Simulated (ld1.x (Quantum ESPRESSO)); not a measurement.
# Yb: generating and testing a PAW potential, part 2 of 2

Aim: build the potential from the settings below, then test how well it stands in for the atom: other configurations, scattering, ghost states and the plane-wave cutoff that it needs.

ld1.x (Quantum ESPRESSO) 7.5; PBE, scalar-relativistic. Step numbers count through all parts.

### Step 3. Configuration tests

Contents of Yb.test.in:

```
 &input
   title='Yb', zed=70., rel=1, dft='PBE', iswitch=2,
   config='[Xe] 4f14 5d0 6s0 6p0'
 /
 &test
   file_pseudo='Yb.UPF', nconf=8,
   configts(1)='4f14 5s2 5p6 5d0 6s0 6p0',
   configts(2)='4f14 5s2 5p6 5d0 6s2 6p0',
   configts(3)='4f14 5s2 5p6 5d0 6s1 6p0',
   configts(4)='4f13 5s2 5p6 5d0 6s0 6p0',
   configts(5)='4f14 5s2 5p5 5d0 6s2 6p0',
   configts(6)='4f14 5s2 5p6 5d0 6s0 6p1',
   configts(7)='4f13 5s2 5p6 5d1 6s2 6p0',
   configts(8)='4f12 5s2 5p6 5d0 6s0 6p0'
 /
```

On the command line:

```sh
ld1.x < Yb.test.in > Yb.test.out
```

Yb.test.out, the pseudopotential blocks, each with the warnings that came before it:

```text
     ---------------------- Testing the pseudopotential ----------------------

     Yb
     scalar relativistic calculation

     atomic number is 70.00   valence charge is 24.00
     dft =SLA  PW   PBX  PBC   lsd =0 sic =0 latt =0  beta=0.20 tr2=1.0E-14
     mesh =1269 r(mesh) =  99.63413 xmin = -7.00 dx = 0.01250

     n l     nl             e AE (Ry)        e PS (Ry)    De AE-PS (Ry)
     4 3     4F   1(14.00)       -1.29606       -1.29608        0.00002
     1 0     5S   1( 2.00)       -5.12455       -5.12457        0.00002
     2 1     5P   1( 6.00)       -3.09810       -3.09812        0.00001
     3 2     5D   1( 0.00)       -0.98342       -0.98343        0.00001
     2 0     6S   1( 0.00)       -1.12126       -1.12128        0.00002
     3 1     6P   1( 0.00)       -0.76823       -0.76831        0.00008

     eps = 5.6E-15  iter = 14

     Etot =  -28118.238053 Ry,  -14059.119027 Ha, -382568.118113 eV
     Etotps = -1010.080150 Ry,    -505.040075 Ha,  -13742.840545 eV

     Ekin =     891.295443 Ry,     445.647722 Ha,   12126.692282 eV
     Encl =   -1771.398203 Ry,    -885.699101 Ha,  -24101.100348 eV
     Ehrt =     454.986445 Ry,     227.493223 Ha,    6190.405949 eV
     Ecxc =    -584.963835 Ry,    -292.481918 Ha,   -7958.838427 eV
     (Ecc =    -111.356802 Ry,     -55.678401 Ha,   -1515.086472 eV)

     ---------------------- End of pseudopotential test ----------------------

     Warning: n=1, l=0 expected 0 nodes, found 1
     Warning: n=4, l=3 expected 0 nodes, found 1
     ---------------------- Testing the pseudopotential ----------------------

     Yb
     [...]
     n l     nl             e AE (Ry)        e PS (Ry)    De AE-PS (Ry)
     4 3     4F   1(14.00)       -0.22136       -0.22502        0.00366
     1 0     5S   1( 2.00)       -4.03678       -4.03580       -0.00097
     2 1     5P   1( 6.00)       -2.01541       -2.01442       -0.00099
     3 2     5D   1( 0.00)       -0.04894       -0.04872       -0.00022
     2 0     6S   1( 2.00)       -0.28800       -0.28795       -0.00005
     3 1     6P   1( 0.00)       -0.08127       -0.08132        0.00005

     eps = 7.1E-15  iter = 14

     Etot =  -28119.618122 Ry,  -14059.809061 Ha, -382586.894904 eV
     Etotps = -1011.460662 Ry,    -505.730331 Ha,  -13761.623374 eV
     dEtot_ae =      -1.380069 Ry
     dEtot_ps =      -1.380512 Ry,   Delta E=       0.000444 Ry

     [...]
     ---------------------- End of pseudopotential test ----------------------

     ---------------------- Testing the pseudopotential ----------------------

     Yb
     [...]
     n l     nl             e AE (Ry)        e PS (Ry)    De AE-PS (Ry)
     4 3     4F   1(14.00)       -0.71593       -0.71806        0.00213
     1 0     5S   1( 2.00)       -4.53711       -4.53645       -0.00066
     2 1     5P   1( 6.00)       -2.51482       -2.51414       -0.00067
     3 2     5D   1( 0.00)       -0.47471       -0.47441       -0.00029
     2 0     6S   1( 1.00)       -0.68165       -0.68154       -0.00012
     3 1     6P   1( 0.00)       -0.40642       -0.40639       -0.00004

     eps = 9.8E-15  iter = 12

     Etot =  -28119.138079 Ry,  -14059.569039 Ha, -382580.363581 eV
     Etotps = -1010.980491 Ry,    -505.490246 Ha,  -13755.090318 eV
     dEtot_ae =      -0.900025 Ry
     dEtot_ps =      -0.900342 Ry,   Delta E=       0.000316 Ry

     [...]
     ---------------------- End of pseudopotential test ----------------------

     Warning: n=2, l=1 expected 0 nodes, found 1
     ---------------------- Testing the pseudopotential ----------------------

     Yb
     [...]
     n l     nl             e AE (Ry)        e PS (Ry)    De AE-PS (Ry)
     4 3     4F   1(13.00)       -2.64555       -2.68167        0.03612  !
     1 0     5S   1( 2.00)       -6.30397       -6.30307       -0.00091
     2 1     5P   1( 6.00)       -4.19685       -4.19335       -0.00350
     3 2     5D   1( 0.00)       -1.84198       -1.83898       -0.00300
     2 0     6S   1( 0.00)       -1.78208       -1.78217        0.00009
     3 1     6P   1( 0.00)       -1.32428       -1.32569        0.00142

     eps = 1.1E-15  iter = 19

     Etot =  -28116.284060 Ry,  -14058.142030 Ha, -382541.532677 eV
     Etotps = -1008.113130 Ry,    -504.056565 Ha,  -13716.077877 eV
     dEtot_ae =       1.953994 Ry
     dEtot_ps =       1.967020 Ry,   Delta E=      -0.013026 Ry

     [...]
     ---------------------- End of pseudopotential test ----------------------

     ---------------------- Testing the pseudopotential ----------------------

     Yb
     [...]
     n l     nl             e AE (Ry)        e PS (Ry)    De AE-PS (Ry)
     4 3     4F   1(14.00)       -1.10485       -1.10029       -0.00455
     1 0     5S   1( 2.00)       -4.92390       -4.92582        0.00192
     2 1     5P   1( 5.00)       -2.86278       -2.86447        0.00169
     3 2     5D   1( 0.00)       -0.67359       -0.67427        0.00068
     2 0     6S   1( 2.00)       -0.80129       -0.80141        0.00012
     3 1     6P   1( 0.00)       -0.47919       -0.47919       -0.00000

     eps = 4.2E-15  iter = 18

     Etot =  -28117.193437 Ry,  -14058.596719 Ha, -382553.905384 eV
     Etotps = -1009.032412 Ry,    -504.516206 Ha,  -13728.585344 eV
     dEtot_ae =       1.044616 Ry
     dEtot_ps =       1.047738 Ry,   Delta E=      -0.003122 Ry

     [...]
     ---------------------- End of pseudopotential test ----------------------

     ---------------------- Testing the pseudopotential ----------------------

     Yb
     [...]
     n l     nl             e AE (Ry)        e PS (Ry)    De AE-PS (Ry)
     4 3     4F   1(14.00)       -0.82539       -0.82576        0.00037
     1 0     5S   1( 2.00)       -4.65066       -4.65034       -0.00032
     2 1     5P   1( 6.00)       -2.62632       -2.62600       -0.00031
     3 2     5D   1( 0.00)       -0.55669       -0.55659       -0.00010
     2 0     6S   1( 0.00)       -0.74517       -0.74510       -0.00007
     3 1     6P   1( 1.00)       -0.46383       -0.46384        0.00001

     eps = 2.1E-15  iter = 11

     Etot =  -28118.859649 Ry,  -14059.429825 Ha, -382576.575353 eV
     Etotps = -1010.702037 Ry,    -505.351019 Ha,  -13751.301760 eV
     dEtot_ae =      -0.621596 Ry
     dEtot_ps =      -0.621888 Ry,   Delta E=       0.000292 Ry

     [...]
     ---------------------- End of pseudopotential test ----------------------
```

2 tests gave no usable energy difference (4f13 5s2 5p6 5d1 6s2 6p0; 4f12 5s2 5p6 5d0 6s0 6p0); the test run stopped with "negative rho".

Excitation and ionisation energies from 4f14 5s2 5p6 5d0 6s0 6p0, with the error of the potential. A star marks tests that logged a warning.

| valence configuration | charge | ΔE all-electron (eV) | error AE − PS (meV) |
| --- | --- | --- | --- |
| 4f14 5s2 5p6 5d0 6s2 6p0 * | 0 | -18.777 | +6.0 |
| 4f14 5s2 5p6 5d0 6s1 6p0 | +1 | -12.245 | +4.3 |
| 4f13 5s2 5p6 5d0 6s0 6p0 * | +3 | 26.585 | -177 |
| 4f14 5s2 5p5 5d0 6s2 6p0 | +1 | 14.213 | -42 |
| 4f14 5s2 5p6 5d0 6s0 6p1 | +1 | -8.457 | +4.0 |

### Step 4. Scattering by logarithmic derivatives

Taken from the files of the generation run. The phase is arctan(r·u′/u) with u = r·R, unwrapped, with energies in Ry. A pole is an energy at which the radial function vanishes at the test radius. The pseudo phase is shifted by a multiple of π to meet the all-electron one at the reference energy. Levels narrower than the energy grid can be missing from the poles. The last column is the largest difference on the grid between −1 and +1 Ry.

| channel | radius (bohr) | reference (Ry) | poles AE | poles PS | window around the reference with phases within 0.05 rad (Ry) | largest difference near zero (rad) |
| --- | --- | --- | --- | --- | --- | --- |
| s | 4.04 | -1.12 | -5.13, -0.65, 2.84 | -5.13, -0.65, 2.82 | below 4.6 | 0.000 |
| p | 4.04 | -0.77 | -3.08, 0.10, 3.86 | -3.08, 0.10, 3.96 | below 1.6 | 0.002 |
| d | 4.04 | -0.98 | -0.84, 1.57 | -0.84, 1.57 | below 3.1 | 0.020 |
| f | 4.04 | -1.30 | -1.29, 0.94, 3.88 | -1.29, 0.95, 4.28 | below 1.8 | 0.004 |

Phases (rad) along the scan:

```tsv
E (Ry)	d AE	d PS	f AE	f PS
-7.00	1.471	1.471	1.474	1.474
-6.48	1.467	1.467	1.470	1.470
-5.96	1.462	1.462	1.466	1.466
-5.44	1.456	1.456	1.461	1.461
-4.92	1.449	1.448	1.455	1.455
-4.40	1.440	1.440	1.447	1.447
-3.88	1.429	1.429	1.438	1.438
-3.36	1.415	1.415	1.427	1.427
-2.84	1.396	1.395	1.413	1.413
-2.32	1.366	1.366	1.394	1.394
-1.80	1.310	1.309	1.364	1.364
-1.28	1.083	1.082	-1.767	-1.767
-0.76	-1.654	-1.654	-1.925	-1.925
-0.24	-1.984	-1.984	-2.351	-2.350
0.28	-3.583	-3.563	-4.285	-4.282
0.80	-4.510	-4.507	-4.669	-4.665
1.32	-4.670	-4.669	-4.815	-4.805
1.84	-4.753	-4.753	-5.046	-4.991
2.36	-4.834	-4.833	-6.997	-6.302
2.88	-4.996	-4.980	-7.679	-7.596
3.40	-6.247	-5.800	-7.797	-7.756
3.92	-7.583	-7.475	-7.859	-7.822
4.44	-7.742	-7.694	-7.912	-7.867
4.96	-7.805	-7.769	-7.986	-7.907
```

### Step 5. Plane-wave convergence, by spherical Bessel functions

This step uses the generator's waves and projectors in a separate script. Basis: spherical Bessel functions vanishing at 20 bohr, q² up to the cutoff; potential fixed at the reference.

All-electron valence levels (Ry): 5s -5.1246, 6s -1.1213, 5p -3.0981, 6p -0.7682, 5d -0.9834, 4f -1.2961. The lowest levels of each channel (Ry) by cutoff; the last column sums, over occupied levels, occupation times the distance from the level at 400 Ry. A positive value at high cutoff is not a bound level.

```tsv
cutoff (Ry)	s #1	s #2	p #1	p #2	d #1	f #1	Σ f·Δε (mRy)
8	-4.9739	-1.0741	-2.9863	-0.7068	-0.9832	-0.2856	15119.8
21	-5.1242	-1.1200	-3.0977	-0.7609	-0.9834	-0.2890	14102.3
45	-5.1246	-1.1213	-3.0981	-0.7683	-0.9834	-0.9266	5173.5
80	-5.1246	-1.1213	-3.0981	-0.7683	-0.9834	-1.2936	34.8
120	-5.1246	-1.1213	-3.0981	-0.7683	-0.9834	-1.2956	6.4
140	-5.1246	-1.1213	-3.0981	-0.7683	-0.9834	-1.2959	2.4
200	-5.1246	-1.1213	-3.0981	-0.7683	-0.9834	-1.2960	0.6
260	-5.1246	-1.1213	-3.0981	-0.7683	-0.9834	-1.2961	0.1
400	-5.1246	-1.1213	-3.0981	-0.7683	-0.9834	-1.2961	0.0
```

The sum stays within 10 mRy from 120 Ry and within 1 mRy from 200 Ry. The sum leaves out empty levels, which can need more. Ghost test: no level below the all-electron spectrum of its channel (s, p, d, f tested).

### Step 6. Summary of results

What follows sums up all 2 parts.

| quantity | value |
| --- | --- |
| cutoffs for 10 and 1 mRy, occupied levels | 120 Ry and 200 Ry |
| bound ghosts | none found |
| largest test error (AE − PS) | -177 meV, for 4f13 5s2 5p6 5d0 6s0 6p0 (one of 2 tests with a warning) (2 tests unsolved) |
| largest phase difference near zero energy, channels read | 0.020 rad |
| lowest eigenvalue of the overlap (Bessel basis) | 0.157 (p) |
| density cutoff estimated by the generator | 567 Ry |

What this shows: By total energies transferability is poor: the largest error is 177 meV on 26.6 eV, for 4f13 5s2 5p6 5d0 6s0 6p0. The test run broke off, so later configurations gave nothing; the verdict rests on few tests. The potential is hard: the looser tolerance needs 120 Ry. The slowest occupied level is 4f: taken alone it needs 110 Ry to come within 1 mRy, against 18 Ry for 5s. It is free of bound ghosts as far as tested. Near zero energy the phases of the channels with partial waves agree within 0.020 rad. These are tests on the free atom; a crystal test is still owed.

Cost: the run behind this took 3.2 s on one thread of Arm Neoverse V1. The machine was shared, so the time is rough.
